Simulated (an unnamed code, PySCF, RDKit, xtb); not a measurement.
# Which structure has the formula CHClISi?

Given the formula CHClISi (odd number of electrons) and nothing else, which arrangement of the atoms is the most stable in the gas at 298.15 K, and what are its properties?

Plan: many cheap relaxations first (GFN2-xTB), then density-functional screening, relaxation at BLYP-D3(BJ)/def2-SVP, vibrations and a final energy. The numbers are computed, not measured.

5 further runs of the same task are left out: 1 that didn't finish, 4 set aside as unsound or not needed.

## (1) Drawing up candidates

A program enumerates the bonding patterns with one Lewis structure each (two rings at most, one unusual centre or charged pair), with their diastereomers. O–O, O–halogen and N–halogen bonds and N–N–N chains are not drawn. That gives 10 candidates.

```csv
label,SMILES,spin
c045,Cl/[SiH]=[C]/I,doublet
c106,[SiH]=C(Cl)I,doublet
c236,Cl/[C]=[SiH]/I,doublet
c255,Cl/C=[Si]/I,doublet
c394,Cl/[C]=[SiH]\I,doublet
c611,Cl/[Si]=C\I,doublet
c616,Cl/[SiH]=[C]\I,doublet
c635,Cl/[Si]=C/I,doublet
c928,[CH]=[Si](Cl)I,doublet
c937,Cl/C=[Si]\I,doublet
```

Candidates are built by distance geometry, with a force field where one applies, in up to four conformers (letters a to d). 16 starts with atoms placed at random are added, to find patterns that the rules miss.

## (2) Search with GFN2-xTB

All 36 starts are relaxed the same way. One of them, c185 (atoms placed at random), in full:

Contents of start.xyz:

```xyz
5
c185
C     -0.838030     0.159100     1.660410
Cl     1.498070     0.529600    -0.196310
I      0.311700    -1.495470    -0.409900
Si     0.252440     1.434130     0.969350
H      0.039100    -0.492710     0.762440
```

On the command line:

```bash
$ xtb start.xyz --gfn 2 --opt --uhf 1
```

Standard output, cut to the lines that bear on the results:

```text
* xtb version 6.7.1
[...]
          :  # basis functions                  35          :
[...]
          :  # electrons                        23          :
[...]
          :  Hamiltonian                  GFN2-xTB          :
[...]
          :  net charge                          0          :
          :  unpaired electrons                  1          :
[...]
   *** convergence criteria satisfied after 20 iterations ***
[...]
   *** GEOMETRY OPTIMIZATION CONVERGED AFTER 43 ITERATIONS ***
[...]
   *** convergence criteria satisfied after 3 iterations ***
[...]
         ::                     SUMMARY                     ::
         :::::::::::::::::::::::::::::::::::::::::::::::::::::
         :: total energy             -12.670943524440 Eh    ::
         :: gradient norm              0.000292494731 Eh/a0 ::
         :: HOMO-LUMO gap              1.768038933082 eV    ::
         ::.................................................::
         :: SCC energy               -12.723203795141 Eh    ::
         :: -> isotropic ES            0.013565452660 Eh    ::
         :: -> anisotropic ES         -0.003947669311 Eh    ::
         :: -> anisotropic XC         -0.006820145096 Eh    ::
         :: -> dispersion             -0.004967812622 Eh    ::
         :: repulsion energy           0.052260270701 Eh    ::
         :: add. restraining           0.000000000000 Eh    ::
         :: total charge               0.000000000000 e     ::
         :::::::::::::::::::::::::::::::::::::::::::::::::::::
[...]
        12        1.0000           -0.3374116              -9.1814 (HOMO)
        13                         -0.2724374              -7.4134 (LUMO)
[...]
     #   Z          covCN         q      C6AA      α(0)
     1   6          2.766    -0.137    31.482     9.189
     2  17          0.805    -0.218   105.911    15.743
     3  53          1.162    -0.131   381.676    33.725
     4  14          1.883     0.435   182.432    28.705
     5   1          0.933     0.050     2.315     2.379
[...]
     #   Z sym  total        # sym  WBO       # sym  WBO       # sym  WBO
 ---------------------------------------------------------------------------
     1   6      3.598 --     4      1.461     3      1.077     5      0.971
     2  17      1.271 --     4      1.163
     3  53      1.237 --     1      1.077     4      0.137
     4  14      2.775 --     1      1.461     2      1.163     3      0.137
     5   1      0.997 --     1      0.971
 ---------------------------------------------------------------------------
[...]
molecular dipole:
                 x           y           z       tot (Debye)
 q only:       -0.819       1.022       0.377
   full:       -0.201       1.145       0.383       3.110
molecular quadrupole (traceless):
[...]
          | TOTAL ENERGY              -12.670943524440 Eh   |
          | GRADIENT NORM               0.000292494731 Eh/α |
          | HOMO-LUMO GAP               1.768038933082 eV   |
           -------------------------------------------------
[...]
```

## (3) What the search left

36 of the 36 relaxations converged; 20 ended on a minimum already found. 16 distinct structures remain:

| label | start | SMILES after | spin | energy (kcal/mol) | note |
| --- | --- | --- | --- | --- | --- |
| c959 | random and drawn | Cl[CH][Si]I | doublet | 0.0 |  |
| c937b | drawn | Cl/C=[Si]\I | doublet | 0.8 |  |
| c618 | random and drawn | [CH]=[Si](Cl)I | doublet | 1.4 |  |
| c185 | random | Cl[Si][CH]I | doublet | 4.6 |  |
| c704 | random and drawn | Cl[Si][CH]I | doublet | 4.9 |  |
| c036 | random and drawn | Cl[C][SiH]I | doublet | 11.9 |  |
| c045b | drawn | Cl/[SiH]=[C]/I | doublet | 13.2 |  |
| c394a | drawn | Cl/[C]=[SiH]\I | doublet | 15.0 |  |
| c616a | drawn | Cl/[SiH]=[C]\I | doublet | 16.6 |  |
| c655 | random | [Si][C@@H](Cl)I | doublet | 24.8 |  |
| c280 | random | [SiH]=C(Cl)I | doublet | 33.8 |  |
| c106a | drawn | [SiH]=C(Cl)I | doublet | 34.5 |  |
| c083 | random | [CH]1[Cl][Si][I]1 ‡ | doublet | 49.5 |  |
| c475 | random | Cl.[C][Si]I | doublet | 64.9 | fell apart |
| c749 | random | [C]1[Cl][SiH][I]1 ‡ | doublet | 68.3 |  |
| c233 | random | [C]Cl.[SiH]I | doublet | 85.5 | loosely bound |

‡ marks the bonded skeleton alone, with all bonds drawn single: no Lewis structure was assigned that passes a check against the bond lengths.

GFN2-xTB has no spin polarisation, so it can't rank spin states and is rough for open shells.

## (4) Second filter: single points

A choice of the minima (the low ones first, few conformers of a pattern, up to a cap) and the lowest that fell apart get a single point at r2SCAN-D4/def2-SVP on the tight-binding geometry, and one at HF/STO-3G for comparison. The first, c959:

Contents of input.yaml:

```yaml
crystal:
  periodic: [false, false, false]
  atoms:
    - symbol: C
      position_ang: [-0.207547, 0.765365, -0.535528]
    - symbol: Cl
      position_ang: [0.611529, 0.832731, -2.044740]
    - symbol: I
      position_ang: [-1.526693, -0.459527, 2.305791]
    - symbol: Si
      position_ang: [-1.431583, -0.552248, -0.193034]
    - symbol: H
      position_ang: [-0.366585, 1.762099, -0.133069]
basis:
  gaussian:
    orbitals: def2-SVP
magnetization:
  spin_polarized: true
  initial_magnetization: 1
hamiltonian:
  xc: {name: r2SCAN}
  dispersion: d4
scf:
  lower_state_search: "off"
```

On the command line:

```bash
$ dft run input.yaml --threads 1 --pin off --max-ram 2610MiB --events-out events.jsonl --progress --plain --runs-dir runs
```

Standard output, cut to the lines that bear on the results:

```text
Warning: RAYON_NUM_THREADS=1 ignored (pool sized by the plan → 1); use --threads N
Functional definition: r2SCAN
  name "r2SCAN"
[...]
923 factors; their error is unknown
[...]
mean field -29546.74274374 eV, -1085.8227683309 hartree, gradient 5.8e-6 eV, S^2 0.813835; 0 other end points of the search recorded, 0 dependent functions left out
reference -29546.74275218 eV, -1085.8227686409 hartree; 32, 31 occupied and 49, 50 virtual orbitals, 923 factors
Total energy: -29546.78186227 eV, -1085.8242059102 hartree
Checks for a lower state left out: stability, starts, cluster_reference, orbital_swaps, neighbouring_geometries, increment
```

It took 6.3 s on 1 thread of Arm Neoverse V2, shared host.

Relative energies in kcal/mol, each column from its lowest structure that stays in one piece:

```
label           SMILES     spin  GFN2-xTB  HF/STO-3G  r2SCAN-D4/def2-SVP
 c185      Cl[Si][CH]I  doublet       4.6        3.3                 0.0
 c704      Cl[Si][CH]I  doublet       4.9        0.0                 0.9
 c959      Cl[CH][Si]I  doublet       0.0        6.6                 1.8
c937b      Cl/C=[Si]\I  doublet       0.8        8.3                 2.6
 c618   [CH]=[Si](Cl)I  doublet       1.4       15.9                 4.2
 c655  [Si][C@@H](Cl)I  doublet      24.8       34.7                25.5
c616a   Cl/[SiH]=[C]\I  doublet      16.6       43.1                32.0
c045b   Cl/[SiH]=[C]/I  doublet      13.2       41.9                34.1
c394a   Cl/[C]=[SiH]\I  doublet      15.0       48.2                36.0
 c036      Cl[C][SiH]I  doublet      11.9       53.8                41.7
 c475      Cl.[C][Si]I  doublet      64.9      139.1                92.6
```

## (5) Relaxing the best candidates

5 candidates are relaxed at BLYP-D3(BJ)/def2-SVP (chosen among the lowest in one piece). The first, c185:

Contents of input.yaml:

```yaml
crystal:
  periodic: [false, false, false]
  atoms:
    - {symbol: C, position_ang: [-0.216675, -0.315102, 1.060004]}
    - {symbol: Cl, position_ang: [2.204856, 1.475563, -0.001038]}
    - {symbol: I, position_ang: [0.231031, -1.908275, -0.284006]}
    - {symbol: Si, position_ang: [0.247349, 1.361931, 0.535021]}
    - {symbol: H, position_ang: [-1.203281, -0.479466, 1.476009]}
basis:
  gaussian: {orbitals: def2-SVP}
magnetization: {spin_polarized: true, initial_magnetization: 1}
hamiltonian: {xc: {name: BLYP}, dispersion: d3bj}
relax: {f_tol: 0.003}
```

On the command line:

```bash
$ dft run input.yaml --threads 1 --pin off --max-ram 2610MiB --events-out events.jsonl --progress --plain --runs-dir runs
```

Standard output, cut to the lines that bear on the results:

```text
Warning: RAYON_NUM_THREADS=1 ignored (pool sized by the plan → 1); use --threads N
[...]
Functional definition: BLYP
  name "BLYP"
[...]
923 factors; their error is unknown
[...]
mean field -29543.70488210 eV, -1085.7111289747 hartree, gradient 6.5e-5 eV, S^2 0.767541; 1 other end points of the search recorded, 0 dependent functions left out
[...]
reference -29543.70518791 eV, -1085.7111402130 hartree; 32, 31 occupied and 49, 50 virtual orbitals, 923 factors
relax step   1: F+E_penalty+E_count = -29544.14552292 eV  Δ(F+E_penalty+E_count) = +0.000e0 eV  max|allowed force component| = 1.395e0 eV/Å  Δτ_max = 0.0000 Å  (48 SCF iters, accepted)
[...]
relax step   3: F+E_penalty+E_count = -29544.35060217 eV  Δ(F+E_penalty+E_count) = -5.247e-2 eV  max|allowed force component| = 8.200e-1 eV/Å  Δτ_max = 0.1185 Å  (40 SCF iters, accepted)
[...]
relax step  11: F+E_penalty+E_count = -29544.39083623 eV  Δ(F+E_penalty+E_count) = -1.333e-6 eV  max|allowed force component| = 1.541e-3 eV/Å  Δτ_max = 0.0004 Å  (24 SCF iters, accepted)
923 factors; their error is unknown
[...]
mean field -29543.94779609 eV, -1085.7200558993 hartree, gradient 2.1e-5 eV, S^2 0.754030; 5 other end points of the search recorded, 0 dependent functions left out
[...]
reference -29543.94810339 eV, -1085.7200671924 hartree; 32, 31 occupied and 49, 50 virtual orbitals, 923 factors
Total energy: -29544.39114353 eV, -1085.7363486172 hartree
Atom 0 at    -0.328367    -0.249435     0.841762 Å, force    -0.000457    -0.001541    -0.000156 eV/Å
Atom 1 at     2.112589     1.339271    -0.227206 Å, force     0.000997    -0.000404    -0.000739 eV/Å
Atom 2 at     0.416065    -1.959050    -0.132796 Å, force     0.000238     0.000742     0.000060 eV/Å
Atom 3 at     0.335659     1.507590     0.942423 Å, force    -0.000514     0.001185     0.000659 eV/Å
Atom 4 at    -1.272666    -0.503724     1.361807 Å, force    -0.000263     0.000017     0.000176 eV/Å
Dipole moment:    -0.236203    -0.262466     0.071301 e Å
```

It took 61 s on 1 thread of Arm Neoverse V2, shared host.

Energy change by step (eV): 0.0000, -0.1526, -0.2051, -0.2317, -0.2391, -0.2403, -0.2452, -0.2452, -0.2453, -0.2453, -0.2453.

After the run. Bond lengths: C1–I3 2.104 Å, C1–Si4 1.881 Å, Cl2–Si4 2.134 Å, C1–H5 1.108 Å. Angles: I3–C1–Si4 131.2°, C1–Si4–Cl2 101.0°, I3–C1–H5 109.4°, Si4–C1–H5 119.4°.

## (6) Ranking at BLYP-D3(BJ)/def2-SVP

```csv
label,spin,r2SCAN-D4/def2-SVP (kcal/mol),"BLYP-D3(BJ)/def2-SVP, relaxed (kcal/mol)",time
c185,doublet,0.0,0.0,61 s
c704,doublet,0.9,0.6,47 s
c959,doublet,1.8,3.3,53 s
c937b,doublet,2.6,4.3,87 s
c618,doublet,4.2,8.6,70 s
```

c185: Bond lengths: C1–I3 2.104 Å, C1–Si4 1.881 Å, Cl2–Si4 2.134 Å, C1–H5 1.108 Å. Angles: I3–C1–Si4 131.2°, C1–Si4–Cl2 101.0°, I3–C1–H5 109.4°, Si4–C1–H5 119.4°.

c704: Bond lengths: C1–I3 2.106 Å, C1–Si4 1.883 Å, Cl2–Si4 2.153 Å, C1–H5 1.106 Å. Angles: I3–C1–Si4 119.4°, C1–Si4–Cl2 95.1°, I3–C1–H5 111.4°, Si4–C1–H5 129.1°.

c959: Bond lengths: C1–Cl2 1.741 Å, C1–Si4 1.882 Å, I3–Si4 2.566 Å, C1–H5 1.105 Å. Angles: Cl2–C1–Si4 118.5°, C1–Si4–I3 94.2°, Cl2–C1–H5 111.8°, Si4–C1–H5 129.8°.

c937b: Bond lengths: C1–Cl2 1.727 Å, C1–Si4 1.890 Å, I3–Si4 2.546 Å, C1–H5 1.109 Å. Angles: Cl2–C1–Si4 132.4°, C1–Si4–I3 100.1°, Cl2–C1–H5 110.2°, Si4–C1–H5 117.3°.

## (7) Are they minima? Harmonic frequencies

The lowest few in one piece go on as finalists (c618 drops out). Harmonic vibrations at BLYP-D3(BJ)/def2-SVP test each finalist and give the zero-point energy and the thermal terms. The first, c185:

Contents of input.yaml:

```yaml
crystal:
  periodic: [false, false, false]
  atoms:
    - {symbol: C, position_ang: [-0.328367, -0.249435, 0.841762]}
    - {symbol: Cl, position_ang: [2.112589, 1.339271, -0.227206]}
    - {symbol: I, position_ang: [0.416065, -1.959050, -0.132796]}
    - {symbol: Si, position_ang: [0.335659, 1.507590, 0.942423]}
    - {symbol: H, position_ang: [-1.272666, -0.503724, 1.361807]}
basis:
  gaussian:
    orbitals: def2-SVP
magnetization:
  spin_polarized: true
  initial_magnetization: 1
hamiltonian:
  xc: {name: BLYP}
  dispersion: d3bj
scf:
  lower_state_search: off
phonons: {}
```

On the command line:

```bash
$ dft run input.yaml --threads 1 --pin off --max-ram 2610MiB --events-out events.jsonl --progress --plain --runs-dir runs
```

Standard output, cut to the lines that bear on the results:

```text
Warning: RAYON_NUM_THREADS=1 ignored (pool sized by the plan → 1); use --threads N
Functional definition: BLYP
  name "BLYP"
[...]
923 factors; their error is unknown
[...]
mean field -29543.94779904 eV, -1085.7200560076 hartree, gradient 2.0e-6 eV, S^2 0.754030; 0 other end points of the search recorded, 0 dependent functions left out
[...]
reference -29543.94810225 eV, -1085.7200671506 hartree; 32, 31 occupied and 49, 50 virtual orbitals, 923 factors
[...]
923 factors; their error is unknown
mean field -29543.94766255 eV, -1085.7200509918 hartree, gradient 2.1e-6 eV, S^2 0.754023; 0 other end points of the search recorded, 0 dependent functions left out
[...]
reference -29543.94796572 eV, -1085.7200621329 hartree; 32, 31 occupied and 49, 50 virtual orbitals, 923 factors
[...]
923 factors; their error is unknown
[...]
mean field -29543.94775947 eV, -1085.7200545534 hartree, gradient 1.4e-6 eV, S^2 0.754028; 0 other end points of the search recorded, 0 dependent functions left out
[...]
reference -29543.94806269 eV, -1085.7200656968 hartree; 32, 31 occupied and 49, 50 virtual orbitals, 923 factors
Total energy: -29544.39114239 eV, -1085.7363485754 hartree
Atom 0 at    -0.328367    -0.249435     0.841762 Å, force    -0.000719    -0.001394     0.000011 eV/Å
Atom 1 at     2.112589     1.339271    -0.227206 Å, force     0.000901    -0.000441    -0.000701 eV/Å
Atom 2 at     0.416065    -1.959050    -0.132796 Å, force     0.000432     0.000564    -0.000096 eV/Å
Atom 3 at     0.335659     1.507590     0.942423 Å, force    -0.000321     0.001283     0.000595 eV/Å
Atom 4 at    -1.272666    -0.503724     1.361807 Å, force    -0.000293    -0.000011     0.000191 eV/Å
Dipole moment:    -0.236204    -0.262464     0.071303 e Å
Vibrations: 56.25 92.88 270.71 459.82 497.57 503.08 748.28 1076.71 3050.15 cm⁻¹, zero-point energy 0.418784 eV
Checks for a lower state left out: stability, starts, cluster_reference, orbital_swaps, neighbouring_geometries, increment
```

Wall time 70 s (1 thread of Arm Neoverse V2, shared host).

## (8) Thermal terms of the finalists

At 298.15 K and 1 atm, ideal gas, rigid rotor and harmonic oscillator:

```
label             SMILES     spin  point group  lowest mode (cm⁻¹)  zero-point (kcal/mol)  G − E (kcal/mol)
 c185        Cl[Si][CH]I  doublet           Cs                  56                    9.7             -11.3
 c704        Cl[Si][CH]I  doublet           Cs                  69                    9.5             -11.4
 c959        Cl[CH][Si]I  doublet           Cs                  66                    9.8             -11.1
c937b  [Cl][CH][Si][I] ‡  doublet           Cs                  31                    9.9             -11.4
```

‡ marks the bonded skeleton alone, with all bonds drawn single: no Lewis structure was assigned that passes a check against the bond lengths.

## (9) Last filter: a higher level

Single points at CCSD(T)/def2-SVP + MP2/def2-TZVPP - MP2/def2-SVP on the refined geometries decide the order.

c185, CCSD(T)/def2-SVP:

Edit input.yaml of step 7 so:

```diff
@@ -14,7 +14,6 @@
   initial_magnetization: 1
-hamiltonian:
-  xc: {name: BLYP}
-  dispersion: d3bj
+correlation:
+  method: ccsd_t
+  frozen_orbitals: {Cl: 5, C: 1, I: 4, H: 0, Si: 5}
 scf:
-  lower_state_search: off
-phonons: {}
+  omitted_lower_state_checks: [cluster_reference]
```

On the command line:

```bash
$ dft run input.yaml --threads 1 --pin off --max-ram 2610MiB --events-out events.jsonl --progress --plain --runs-dir runs
```

Standard output, cut to the lines that bear on the results:

```text
Warning: RAYON_NUM_THREADS=1 ignored (pool sized by the plan → 1); use --threads N
Functional definition: HF
  name "HF"
[...]
860 factors; integrals over basis functions are off by at most 7.6e-4 eV
[...]
mean field -29476.28986295 eV, -1083.2336727164 hartree, gradient 2.2e-6 eV, S^2 0.842236; 3 other end points of the search recorded, 0 dependent functions left out
15 core orbitals not correlated: weight in the atoms' cores, before any rotation towards them, 1.000 or more for the frozen orbitals, at most 0.000 for the correlated occupied ones
reference -29476.28986295 eV, -1083.2336727164 hartree; 17, 16 occupied and 49, 50 virtual orbitals, 860 factors
second order -11.85500494 eV of doubles, -0.00000000 eV of singles
cycle   1  -12.56662655 eV  change   -7.1e-1 eV  update   1.1e-1
[...]
cycle  16  -13.13436400 eV  change    7.4e-6 eV  update   2.0e-5
perturbative correction -0.42599308 eV, -0.0156549570 hartree
Total energy: -29489.85022003 eV, -1083.7320066477 hartree
Checks for a lower state left out: cluster_reference
```

Run time: 32 s. Hardware: 1 thread of Arm Neoverse V2, shared host.

## (10) c185 at MP2/def2-TZVPP

Contents of input.yaml:

```yaml
crystal:
  periodic: [false, false, false]
  atoms:
    - symbol: C
      position_ang: [-0.328367, -0.249435, 0.841762]
    - symbol: Cl
      position_ang: [2.112589, 1.339271, -0.227206]
    - symbol: I
      position_ang: [0.416065, -1.959050, -0.132796]
    - symbol: Si
      position_ang: [0.335659, 1.507590, 0.942423]
    - symbol: H
      position_ang: [-1.272666, -0.503724, 1.361807]
basis:
  gaussian:
    orbitals: def2-TZVPP
magnetization:
  spin_polarized: true
  initial_magnetization: 1
correlation:
  method: mp2
  frozen_orbitals: {Cl: 5, C: 1, I: 4, H: 0, Si: 5}
```

On the command line:

```bash
$ dft run input.yaml --threads 1 --pin off --max-ram 2610MiB --events-out events.jsonl --progress --plain --runs-dir runs
```

Standard output, cut to the lines that bear on the results:

```text
Warning: RAYON_NUM_THREADS=1 ignored (pool sized by the plan → 1); use --threads N
Functional definition: HF
  name "HF"
[...]
1257 factors; integrals over basis functions are off by at most 8.3e-4 eV
[...]
mean field -29484.89168823 eV, -1083.5497839651 hartree, gradient 9.5e-6 eV, S^2 0.896164; 5 other end points of the search recorded, 0 dependent functions left out
15 core orbitals not correlated: weight in the atoms' cores, before any rotation towards them, 1.000 or more for the frozen orbitals, at most 0.000 for the correlated occupied ones
reference -29484.89168823 eV, -1083.5497839651 hartree; 17, 16 occupied and 147, 148 virtual orbitals, 1257 factors
second order -24.89899418 eV of doubles, -0.00000000 eV of singles
Total energy: -29509.79068241 eV, -1084.4648051240 hartree
```

Run time: 47 s. Hardware: 1 thread of Arm Neoverse V2, shared host.

## (11) c704 at CCSD(T)/def2-SVP

Contents of input.yaml:

```yaml
crystal:
  periodic: [false, false, false]
  atoms:
    - symbol: C
      position_ang: [0.033307, -0.222741, -0.751006]
    - symbol: Cl
      position_ang: [1.314196, 0.827336, 1.730737]
    - symbol: I
      position_ang: [-0.473538, -1.321807, -2.474322]
    - symbol: Si
      position_ang: [1.529038, -0.739754, 0.270023]
    - symbol: H
      position_ang: [-0.668184, 0.616197, -0.585900]
basis:
  gaussian:
    orbitals: def2-SVP
scf:
  omitted_lower_state_checks: [cluster_reference]
total_charge: 0
correlation:
  method: ccsd_t
  frozen_orbitals: {Cl: 5, C: 1, I: 4, H: 0, Si: 5}
magnetization:
  spin_polarized: true
  initial_magnetization: 1
```

On the command line:

```bash
$ dft run input.yaml --threads 1 --pin off --max-ram 2610MiB --events-out events.jsonl --progress --plain --runs-dir runs
```

Standard output, cut to the lines that bear on the results:

```text
Warning: RAYON_NUM_THREADS=1 ignored (pool sized by the plan → 1); use --threads N
Functional definition: HF
  name "HF"
[...]
861 factors; integrals over basis functions are off by at most 7.3e-4 eV
[...]
mean field -29476.32822635 eV, -1083.2350825456 hartree, gradient 4.6e-6 eV, S^2 0.823120; 3 other end points of the search recorded, 0 dependent functions left out
15 core orbitals not correlated: weight in the atoms' cores, before any rotation towards them, 1.000 or more for the frozen orbitals, at most 0.000 for the correlated occupied ones
reference -29476.32822635 eV, -1083.2350825456 hartree; 17, 16 occupied and 49, 50 virtual orbitals, 861 factors
second order -11.84525916 eV of doubles, -0.00000000 eV of singles
cycle   1  -12.56259170 eV  change   -7.2e-1 eV  update   1.1e-1
[...]
cycle  16  -13.11554629 eV  change    8.7e-6 eV  update   1.6e-5
perturbative correction -0.42163065 eV, -0.0154946407 hartree
Total energy: -29489.86540330 eV, -1083.7325646225 hartree
Checks for a lower state left out: cluster_reference
```

It took 32 s on 1 thread of Arm Neoverse V2, shared host.

[end of part 1 of 2]
